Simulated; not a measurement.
# Zr4CN3: further runs on a relaxed guess, part 2 of 3

The task, for Zr4CN3: see whether it has a gap, which orbitals make up the states near it and how charge is shared, tighten the relaxation, compute its phonons and repeat the electronic structure at other levels of theory.

DFT PBE, scalar-relativistic, plane waves, PAW.

## Step 4: Relaxing to 0.001 eV/Å, on the response runs' mesh and smearing

input.yaml reads:

```yaml
crystal:
  lattice:
    - [4.6227890826, 0.0, 0.0]
    - [0.0, 4.6227890826, 0.0]
    - [0.0, 0.0, 4.6227890826]
  atoms:
    - { symbol: Zr, position: [0.5, 0.0, 0.0] }
    - { symbol: Zr, position: [0.0, 0.5, 0.0] }
    - { symbol: Zr, position: [0.0, 0.0, 0.5] }
    - { symbol: Zr, position: [0.5, 0.5, 0.5] }
    - { symbol: C, position: [0.0, 0.0, 0.0] }
    - { symbol: "N", position: [0.0, 0.5, 0.5] }
    - { symbol: "N", position: [0.5, 0.0, 0.5] }
    - { symbol: "N", position: [0.5, 0.5, 0.0] }
basis:
  ecutwfc: 420
kpoints:
  mp_grid: { grid: [8, 8, 8] }
hamiltonian:
  xc: pbe
scf:
  occupations: { method: fermi_dirac, width: 0.15 }
output:
  forces: true
  stress: true
  eigenvalues: true
relax:
  adjacent_minimum: "off"
  f_tol: 0.001
  max_steps: 60
  cell: { stress_tol: 0.01 }
```

Run with:

```console
$ dft run input.yaml --threads 1 --pin off --max-ram 2048MiB --backend cpu --events-out ev --progress --plain --runs-dir out
```

What it wrote:

```text
Warning: RAYON_NUM_THREADS=1 ignored (pool sized by the plan → 1); use --threads N
band count auto-derived: 43 (N_el = 67.0; filled up to band 34; 42 by the electrons, moments and atoms)
Engine: dft, x86_64-unknown-linux-gnu
Pseudopotentials: kind: paw
Pseudopotential: Zr, paw, valence charge 12, recommended cutoff 420 eV (normal), Zr.paw
Pseudopotential: C, paw, valence charge 4, recommended cutoff 420 eV (normal), C.paw
Pseudopotential: N, paw, valence charge 5, recommended cutoff 420 eV (normal), N.paw
Functional definition: PBE
  parameter kappa = 0.804
  parameter beta = 0.06672455060314922
  exchange = pbe_x(kappa = kappa, mu = beta*pi^2/3)
  correlation = pbe_c(beta = beta)
Crystal: 8 atoms, lattice volume = 98.790 Å³
Basis set: ecut = 420 eV, 1935 PW (Γ), exchange–correlation on 64×64×64 points (8 copies of the dense FFT grid, shifted against one another)
Bands: 43, of which v1, the nominal top of the filled ones, is band 34 counted from 1 (33 counted from 0)
Symmetry: 48 space group operations
Space group: Pm-3m (ITA 221), of the structure as read, at distance tolerance 4.6e-5 Å
k-points: 35 of 512
Non-local potential: Zr, projectors of the file, l = 0: 3, l = 1: 2, l = 2: 2, l = 3: 2
Non-local potential: C, projectors of the file, l = 0: 2, l = 1: 2, l = 2: 1
Non-local potential: N, projectors of the file, l = 0: 2, l = 1: 2, l = 2: 1
PAW form: soft (Blöchl's): semilocal exchange-correlation on the pseudo side does not see the compensation charge
PAW one-centre angular grid: Zr, 590 points (default); XC on 64 Gauss nodes
PAW one-centre angular grid: C, 110 points (default); XC on 64 Gauss nodes
PAW one-centre angular grid: N, 110 points (default); XC on 64 Gauss nodes
Initial density: superposition of atomic densities (neutral atoms: chi_scale 0, normalization atom), corrected by the library's trained network
Initial wavefunctions: pseudopotential atomic-orbital guess
Functional: x = pbe(κ = 0.804, μ = 0.2195149727645171), c = pbe(β = 0.06672455060314922)
SCF iter   1: F=—  HF=-18150.781163 eV  |F-HF|=—  |Δ(HF+E_count)|=         —  Δρ=1.51e-3  dr2=2.31e-3  ethr=1.77e-3  ⟨swp⟩=4.7  Hψ=5395  notcnv=0
preconditioner: auto → Kerker (q_TF=auto, 2.557 Å⁻¹)  [metal: Δε(μ)=0.028 eV  Ē_g=17.315 eV  σ=0.150 eV  W_gap=0.05  n_scr=26 (ndim 8)  ℏωp=28.7 eV  f_vac=0.000  D(μ)=2.21/eV (n_scr^D=18)]
SCF iter   2: F=—  HF=-18150.778614 eV  |F-HF|=—  |Δ(HF+E_count)|=   2.55e-3  Δρ=7.71e-4  dr2=5.70e-4  ethr=3.44e-6  ⟨swp⟩=2.1  Hψ=2915  notcnv=0
SCF iter   3: F=—  HF=-18150.778593 eV  |F-HF|=—  |Δ(HF+E_count)|=   2.12e-5  Δρ=2.83e-4  dr2=1.18e-4  ethr=8.51e-7  ⟨swp⟩=1.0  Hψ=1505  notcnv=0
SCF iter   4: F=—  HF=-18150.778572 eV  |F-HF|=—  |Δ(HF+E_count)|=   2.08e-5  Δρ=8.30e-5  dr2=4.97e-6  ethr=1.76e-7  ⟨swp⟩=2.9  Hψ=2567  notcnv=0
SCF iter   5: F=—  HF=-18150.777967 eV  |F-HF|=—  |Δ(HF+E_count)|=   6.05e-4  Δρ=3.06e-5  dr2=6.90e-7  ethr=7.42e-9  ⟨swp⟩=2.0  Hψ=2687  notcnv=0
SCF iter   6: F=-18150.777967 eV  HF=-18150.777967 eV  |F-HF|=3.66e-9  |Δ(HF+E_count)|=   1.84e-7  Δρ=5.27e-6  dr2=1.55e-8  ethr=1.49e-10  ⟨swp⟩=5.8  Hψ=5945  notcnv=0
SCF 1 converged in 6 iterations: F = -18150.777967 eV  dr2 = 1.55e-8
relax step   1: F+E_penalty+E_count = -18150.77796742 eV  Δ(F+E_penalty+E_count) = +0.000e0 eV  max|allowed force component| = 2.108e-28 eV/Å  Δτ_max = 0.0000 Å  P = +0.156 GPa  Ω = 98.790 Å³  (6 SCF iters, dr2 threshold 1.00e-7 eV, accepted)
Crystal: 8 atoms, lattice volume = 98.903 Å³
Initial density: handed on by an earlier stage of this run
Initial wavefunctions: those handed on with the density
iter 1 solved again at ethr=8.25e-8 eV; its pass at ethr=3.10e-3 eV (dr2=5.53e-5 eV) is discarded
SCF iter   1: F=—  HF=-18150.778367 eV  |F-HF|=—  |Δ(HF+E_count)|=         —  Δρ=1.79e-4  dr2=4.75e-5  ethr=8.25e-8  ⟨swp⟩=2.8  Hψ=6656  notcnv=0
preconditioner: auto → Kerker (q_TF=auto, 2.557 Å⁻¹)  [metal: Δε(μ)=0.025 eV  Ē_g=17.307 eV  σ=0.150 eV  W_gap=0.04  n_scr=26 (ndim 8)  ℏωp=28.7 eV  f_vac=0.000  D(μ)=2.21/eV (n_scr^D=18)]
SCF iter   2: F=—  HF=-18150.777754 eV  |F-HF|=—  |Δ(HF+E_count)|=   6.13e-4  Δρ=3.80e-5  dr2=3.05e-6  ethr=7.09e-8  ⟨swp⟩=2.0  Hψ=1993  notcnv=0
SCF iter   3: F=—  HF=-18150.777754 eV  |F-HF|=—  |Δ(HF+E_count)|=   4.31e-7  Δρ=1.94e-5  dr2=5.37e-7  ethr=4.56e-9  ⟨swp⟩=2.0  Hψ=1990  notcnv=0
SCF iter   4: F=—  HF=-18150.777754 eV  |F-HF|=—  |Δ(HF+E_count)|=   8.11e-8  Δρ=6.49e-6  dr2=6.61e-8  ethr=8.02e-10  ⟨swp⟩=2.7  Hψ=2518  notcnv=0
SCF iter   5: F=-18150.777754 eV  HF=-18150.777754 eV  |F-HF|=4.69e-10  |Δ(HF+E_count)|=   9.76e-9  Δρ=1.83e-6  dr2=2.90e-9  ethr=9.14e-11  ⟨swp⟩=3.8  Hψ=4123  notcnv=0
SCF 2 converged in 5 iterations: F = -18150.777754 eV  dr2 = 2.90e-9
relax step   2: F+E_penalty+E_count = -18150.77775354 eV  Δ(F+E_penalty+E_count) = +2.139e-4 eV  max|allowed force component| = 1.486e-29 eV/Å  Δτ_max = 0.0000 Å  P = -0.125 GPa  Ω = 98.903 Å³  energy of the carried Pulay correction = -2.250e-4 eV  (5 SCF iters, dr2 threshold 6.12e-8 eV, accepted)
Crystal: 8 atoms, lattice volume = 98.853 Å³
iter 1 solved again at ethr=1.78e-8 eV; its pass at ethr=3.10e-3 eV (dr2=1.19e-5 eV) is discarded
SCF iter   1: F=—  HF=-18150.778479 eV  |F-HF|=—  |Δ(HF+E_count)|=         —  Δρ=8.66e-5  dr2=1.01e-5  ethr=1.78e-8  ⟨swp⟩=2.7  Hψ=6558  notcnv=0
preconditioner: auto → Kerker (q_TF=auto, 2.557 Å⁻¹)  [metal: Δε(μ)=0.025 eV  Ē_g=17.309 eV  σ=0.150 eV  W_gap=0.04  n_scr=26 (ndim 8)  ℏωp=28.7 eV  f_vac=0.000  D(μ)=2.21/eV (n_scr^D=18)]
SCF iter   2: F=—  HF=-18150.777873 eV  |F-HF|=—  |Δ(HF+E_count)|=   6.06e-4  Δρ=1.90e-5  dr2=6.59e-7  ethr=1.51e-8  ⟨swp⟩=2.0  Hψ=2535  notcnv=0
SCF iter   3: F=—  HF=-18150.777873 eV  |F-HF|=—  |Δ(HF+E_count)|=   9.27e-8  Δρ=9.05e-6  dr2=1.23e-7  ethr=9.83e-10  ⟨swp⟩=2.0  Hψ=1759  notcnv=0
SCF iter   4: F=-18150.777873 eV  HF=-18150.777873 eV  |F-HF|=1.02e-8  |Δ(HF+E_count)|=   1.96e-8  Δρ=3.80e-6  dr2=2.03e-8  ethr=5.79e-11  ⟨swp⟩=4.0  Hψ=4288  notcnv=0
SCF 3 converged in 4 iterations: F = -18150.777873 eV  dr2 = 2.03e-8
relax step   3: F+E_penalty+E_count = -18150.77787280 eV  Δ(F+E_penalty+E_count) = -1.193e-4 eV  max|allowed force component| = 1.847e-29 eV/Å  Δτ_max = 0.0000 Å  P = -0.000 GPa  Ω = 98.853 Å³  energy of the carried Pulay correction = -1.253e-4 eV  (4 SCF iters, dr2 threshold 3.88e-8 eV, accepted)
Initial wavefunctions: pseudopotential atomic-orbital guess (no wavefunctions were taken with the density)
iter 1 solved again at ethr=3.59e-8 eV; its pass at ethr=3.10e-3 eV (dr2=2.41e-5 eV) is discarded
SCF iter   1: F=—  HF=-18150.778500 eV  |F-HF|=—  |Δ(HF+E_count)|=         —  Δρ=1.25e-5  dr2=7.94e-8  ethr=3.59e-8  ⟨swp⟩=3.3  Hψ=9928  notcnv=0
SCF iter   2: F=—  HF=-18150.777894 eV  |F-HF|=—  |Δ(HF+E_count)|=   6.06e-4  Δρ=9.13e-6  dr2=7.34e-8  ethr=1.19e-10  ⟨swp⟩=3.1  Hψ=3385  notcnv=0
SCF iter   3: F=—  HF=-18150.777894 eV  |F-HF|=—  |Δ(HF+E_count)|=   5.13e-9  Δρ=5.19e-6  dr2=2.21e-8  ethr=1.09e-10  ⟨swp⟩=1.8  Hψ=1577  notcnv=0
SCF iter   4: F=—  HF=-18150.777894 eV  |F-HF|=—  |Δ(HF+E_count)|=   1.60e-9  Δρ=2.38e-6  dr2=4.21e-9  ethr=3.30e-11  ⟨swp⟩=2.0  Hψ=2106  notcnv=0
SCF iter   5: F=—  HF=-18150.777894 eV  |F-HF|=—  |Δ(HF+E_count)|=   1.08e-9  Δρ=2.22e-6  dr2=2.61e-9  ethr=6.29e-12  ⟨swp⟩=1.0  Hψ=1505  notcnv=0
SCF iter   6: F=—  HF=-18150.777894 eV  |F-HF|=—  |Δ(HF+E_count)|=  5.93e-10  Δρ=1.38e-6  dr2=9.09e-10  ethr=3.90e-12  ⟨swp⟩=1.0  Hψ=1505  notcnv=0
SCF iter   7: F=—  HF=-18150.777894 eV  |F-HF|=—  |Δ(HF+E_count)|=  3.46e-10  Δρ=8.25e-7  dr2=3.22e-10  ethr=1.36e-12  ⟨swp⟩=1.0  Hψ=1505  notcnv=0
SCF iter   8: F=—  HF=-18150.777894 eV  |F-HF|=—  |Δ(HF+E_count)|=  1.56e-10  Δρ=3.75e-7  dr2=6.62e-11  ethr=1.00e-12  ⟨swp⟩=1.0  Hψ=1505  notcnv=0
SCF iter   9: F=—  HF=-18150.777894 eV  |F-HF|=—  |Δ(HF+E_count)|=  4.37e-11  Δρ=1.08e-7  dr2=5.62e-12  ethr=1.00e-12  ⟨swp⟩=1.0  Hψ=1505  notcnv=0
SCF iter  10: F=-18150.777894 eV  HF=-18150.777894 eV  |F-HF|=7.28e-12  |Δ(HF+E_count)|=  7.28e-12  Δρ=3.18e-9  dr2=8.85e-15  ethr=1.00e-12  ⟨swp⟩=5.1  Hψ=5579  notcnv=0
SCF 4 converged in 10 iterations: F = -18150.777894 eV  dr2 = 8.85e-15
relax step   4: F+E_penalty+E_count = -18150.77789390 eV  Δ(F+E_penalty+E_count) = -2.110e-5 eV  max|allowed force component| = 5.933e-30 eV/Å  Δτ_max = 0.0000 Å  P = +0.002 GPa  Ω = 98.853 Å³  stress off target by 1.64e-3 GPa  SCF on the basis re-selected at this cell (its energy is not comparable with the rows above)  (10 SCF iters)
basis re-selected at this cell: Δ(F+E_penalty+E_count) = -2.110e-5 eV, ΔP = +0.002 GPa vs the last step (what re-selecting the basis moved, of the pressure what is left beyond the Pulay correction that the steps carried, after the strain that the cell walked since its last selection, with what the two solves' SCF thresholds leave and, on support functions, any second-order correction that the steps lacked; it is no measure of the basis error at this ecutwfc). This SCF's stress stands 1.64e-3 GPa from its target on what of the cell is left free (relax.cell.stress_tol is 1.00e-2 GPa) and its largest allowed force component is 5.93e-30 eV/Å (relax.f_tol is 1.00e-3 eV/Å): within both
SCF converged after 10 iterations
Free energy (F): -18150.777894 eV
Harris-Foulkes:  -18150.777894 eV  (|F-HF|=7.28e-12)
Internal energy: -18150.611390 eV  (E = F + TS)
E sigma→0 (E₀):  -18150.694642 eV
Entropy (-TS):   -0.166504 eV (-20.813 meV/atom)
Fermi energy:    16.974355 eV
--- Per-component energies (eV) ---
  E_band       = -137.096515
  E_kinetic    = 1823.640620
  E_local      = -2485.952032  (includes V_loc(G=0)·N_el)
  E_nonlocal   = 473.421322
  E_hartree    = 748.260724
  E_xc         = -884.003934
  E_vxc        = -1064.668381  (∫ρ·V_xc dr)
  E_paw        = -12293.060784  (= ΣΔE_a)
  E_vpaw       = -380.059858  (= ΣTr[D̂ρ^β])
  E_aug_tail   = 0.000366  (compensation charges beyond the density's cutoff)
  E_ewald      = -5532.917672
  E_smearing   = -0.166504  (= −TS)
  E_closure    = 0.000000  (closes the sum)
  Σ components = -18150.777894   (vs F -18150.777894, Δ=0.00e0)
--- Forces (eV/Å), atoms counted from 1 ---
  atom   1  Zr     0.00000000    -0.00000000    -0.00000000
  atom   2  Zr     0.00000000     0.00000000    -0.00000000
  atom   3  Zr    -0.00000000     0.00000000     0.00000000
  atom   4  Zr     0.00000000     0.00000000    -0.00000000
  atom   5  C      0.00000000    -0.00000000     0.00000000
  atom   6  N      0.00000000    -0.00000000     0.00000000
  atom   7  N      0.00000000    -0.00000000     0.00000000
  atom   8  N     -0.00000000     0.00000000    -0.00000000
  max |Σ_I F_I| component: 1.99e-29 eV/Å
--- Stress (GPa, compression-positive) ---
        0.001642      -0.000000      -0.000000
       -0.000000       0.001642       0.000000
       -0.000000       0.000000       0.001642
  P = ⅓ Tr σ = 0.0016 GPa (0.016 kbar)
--- Band table (eV; the first three rows and the last of 35) ---
  k-point 0: bands = ["-32.5841", "-32.2605", "-32.1526", "-32.1526", "-10.9658", "-10.9658", "-10.9658", "-10.4462", "-10.4462", "-10.4462", "-10.3366", "-10.3366", "-10.3366", "-10.0128", "-10.0128", "-10.0128", "1.0595", "1.4937", "1.4937", "5.4398", "12.7260", "12.7260", "12.7260", "13.8158", "13.8158", "13.8158", "13.9843", "13.9843", "13.9843", "14.2572", "14.2572", "14.2572", "16.0987", "16.0987", "16.0987", "16.8113", "16.8113", "16.8113", "18.7025", "18.7025", "20.2552", "20.4050", "20.4050"]
  k-point 1: bands = ["-32.5823", "-32.2582", "-32.1568", "-32.1525", "-10.9494", "-10.9494", "-10.9459", "-10.4528", "-10.4507", "-10.4507", "-10.3450", "-10.3388", "-10.3388", "-10.0501", "-10.0245", "-10.0245", "1.1528", "1.5573", "1.5690", "5.5353", "12.4764", "12.6872", "12.6872", "13.3627", "13.3627", "13.5980", "13.7253", "13.8960", "14.0957", "14.0957", "14.6199", "14.6199", "15.3951", "15.9711", "15.9711", "16.6350", "17.2518", "17.2518", "18.7570", "19.3149", "20.3490", "20.6189", "20.7812"]
  k-point 2: bands = ["-32.5779", "-32.2514", "-32.1680", "-32.1523", "-10.9043", "-10.9043", "-10.8897", "-10.4784", "-10.4784", "-10.4695", "-10.3654", "-10.3292", "-10.3292", "-10.1470", "-10.0563", "-10.0563", "1.3914", "1.7126", "1.7581", "5.7830", "11.9191", "12.5850", "12.5850", "12.6900", "12.7908", "12.9951", "12.9951", "13.9530", "13.9530", "14.1329", "14.2286", "14.9582", "14.9582", "16.1825", "16.2881", "16.2881", "18.0876", "18.0876", "18.9153", "19.8904", "20.1317", "20.6299", "20.6299"]
  k-point 34: bands = ["-32.5658", "-32.1933", "-32.1933", "-32.1933", "-11.2032", "-11.2032", "-11.2032", "-10.9032", "-10.2860", "-10.2860", "-10.2860", "-10.0946", "-10.0946", "-10.0946", "-9.9986", "-9.9986", "3.0304", "3.0304", "3.0304", "7.9346", "9.5798", "9.8119", "9.8119", "9.8119", "11.4990", "11.4990", "11.5953", "11.5953", "11.5953", "12.5103", "12.5103", "12.5103", "19.9723", "19.9723", "19.9723", "20.1001", "20.2005", "20.2005", "20.2755", "20.2755", "20.2755", "20.7425", "20.7425"]
--- Relaxed structure (3 steps of the walk, 3 accepted, 1 SCFs on fresh bases) ---
  F+E_penalty+E_count = -18150.77789390 eV   max|allowed force component| = 5.933e-30 eV/Å   (the final SCF, on the basis selected at the relaxed cell)
  cell:  # Å, volume = 98.8527 Å³
    - [4.623770283442578, -2.5679065925163143e-34, 0.0]
    - [-2.246918268451775e-34, 4.623770283442578, -8.024708101613482e-36]
    - [-8.024708101613482e-36, -8.024708101613482e-36, 4.623770283442578]
  atoms:
    - { symbol: Zr, position: [0.5, 5.641680999046199e-36, 1.7359018458909725e-36] }
    - { symbol: Zr, position: [5.858668729489407e-36, 0.5, 1.7359018458815e-36] }
    - { symbol: Zr, position: [4.1227668836110655e-36, 3.90577915324048e-36, 0.5] }
    - { symbol: Zr, position: [0.5, 0.5, 0.5] }
    - { symbol: C, position: [1.8009981650884094e-35, -4.773730076095975e-36, 3.471803691789839e-36] }
    - { symbol: N, position: [-8.267232541035972e-35, 0.5, 0.5] }
    - { symbol: N, position: [0.5, 2.473660130386584e-35, 0.5] }
    - { symbol: N, position: [0.5, 0.5, 2.368186466597752e-47] }
```

Run time: 27 s. Hardware: 1 thread of Intel Xeon Platinum 8488C (Sapphire Rapids), shared host; peak memory 0.51 GiB.

Step by step:

| step | energy from step 1 (eV/cell) | largest force component (eV/Å) | pressure (GPa) | volume (Å³) |
| --- | --- | --- | --- | --- |
| 1 | 0.0000 | 0.0000 | 0.16 | 98.79 |
| 2 | 0.0002 | 0.0000 | -0.12 | 98.90 |
| 3 | 0.0001 | 0.0000 | 0.00 | 98.85 |
| 4 | 0.0001 | 0.0000 | 0.00 | 98.85 |

Step 1 is the start. Step 4 repeats the geometry before it on a plane-wave basis chosen anew for that cell, so its energy need not be comparable with the rows above.

|  | before | after | change |
| --- | --- | --- | --- |
| a (Å) | 4.623 | 4.624 | 0.0 % |
| b (Å) | 4.623 | 4.624 | 0.0 % |
| c (Å) | 4.623 | 4.624 | 0.0 % |
| volume (Å³/atom) | 12.35 | 12.36 | +0.1 % |
| shortest distance (Å) | 2.311 | 2.312 | 0.0 % |
| space group (0.01 Å) | Pm-3m | Pm-3m | same |

The run keeps the 48 symmetry operations of the start, so it could not have lowered the symmetry.

## Step 5: Zone-centre modes

Edit input.yaml of step 4 so:

```diff
@@ -2,5 +2,5 @@
   lattice:
-    - [4.6227890826, 0.0, 0.0]
-    - [0.0, 4.6227890826, 0.0]
-    - [0.0, 0.0, 4.6227890826]
+    - [4.6237702834, 0.0, 0.0]
+    - [0.0, 4.6237702834, 0.0]
+    - [0.0, 0.0, 4.6237702834]
   atoms:
@@ -23,9 +23,5 @@
 output:
-  forces: true
-  stress: true
   eigenvalues: true
-relax:
-  adjacent_minimum: "off"
-  f_tol: 0.001
-  max_steps: 60
-  cell: { stress_tol: 0.01 }
+phonons:
+  method: dfpt
+  eigenvectors: true
```

Run with:

```console
$ dft run input.yaml --threads 1 --pin off --max-ram 2048MiB --backend cpu --events-out ev --progress --plain --runs-dir out
```

What it wrote, cut to the lines that bear on the results:

```text
Warning: RAYON_NUM_THREADS=1 ignored (pool sized by the plan → 1); use --threads N
band count auto-derived: 43 (N_el = 67.0; filled up to band 34; 42 by the electrons, moments and atoms)
zone centre: on kpoints.mp_grid the ground state, and the responses unless they are solved on pairs of k-points, stand on 125 of the mesh's 512 k-points, reduced under 8 symmetry operations, with k and −k counted as one. Each operation leaves every solved displacement unchanged or reverses it
[...]
  ASR residual: 1.170e-3 → 0.000e0 eV/Å²; symmetrization residual: 7.350e-6 eV/Å²
  ASR residual per site (eV/Å²): 6.22e-4 6.22e-4 6.22e-4 1.17e-3 1.04e-4 2.90e-4 2.90e-4 2.90e-4
  Γ frequencies (cm⁻¹): 0.00 0.00 0.00 201.84 201.84 201.84 204.32 204.32 204.32 245.48 245.48 245.48 437.56 437.56 437.56 462.15 462.15 462.15 464.34 464.34 464.34 527.75 527.75 527.75
  non-analytic LO–TO correction: not included (Born effective charges unavailable; polar crystals: no LO–TO splitting at Γ)
```

Run time: 6.8 min. Hardware: 1 thread of Intel Xeon Platinum 8488C (Sapphire Rapids), shared host; peak memory 1.6 GiB.

Optical levels at the zone centre, without the three acoustic modes (i: imaginary):

| cm⁻¹ | modes |
| --- | --- |
| 202 | 3 |
| 204 | 3 |
| 245 | 3 |
| 438 | 3 |
| 462 | 3 |
| 464 | 3 |
| 528 | 3 |

Displacements in the lowest optical mode (202 cm⁻¹), eigenvector over the root of the mass, scaled so that the longest move is 1. It is one member of a degenerate level, so its direction within the level is arbitrary.

| atom | x | y | z |
| --- | --- | --- | --- |
| Zr1 | -0.01 | 0.12 | 0.08 |
| Zr2 | 0.00 | 0.60 | 0.08 |
| Zr3 | 0.00 | 0.12 | 0.39 |
| Zr4 | 0.01 | -0.84 | -0.55 |
| C5 | 0.00 | 0.30 | 0.20 |
| N6 | 0.00 | 0.04 | 0.03 |
| N7 | 0.00 | -0.33 | 0.03 |
| N8 | 0.00 | 0.04 | -0.22 |

Displacements in the highest mode (528 cm⁻¹), eigenvector over the root of the mass, scaled so that the longest move is 1. It is one member of a degenerate level, so its direction within the level is arbitrary.

| atom | x | y | z |
| --- | --- | --- | --- |
| Zr1 | 0.00 | 0.01 | 0.02 |
| Zr2 | 0.00 | 0.02 | 0.02 |
| Zr3 | 0.00 | 0.01 | 0.06 |
| Zr4 | 0.00 | 0.00 | 0.00 |
| C5 | 0.00 | -0.36 | -0.93 |
| N6 | 0.00 | 0.02 | 0.04 |
| N7 | 0.00 | 0.01 | 0.04 |
| N8 | 0.00 | 0.02 | 0.02 |

(Continued in part 3 of 3.)
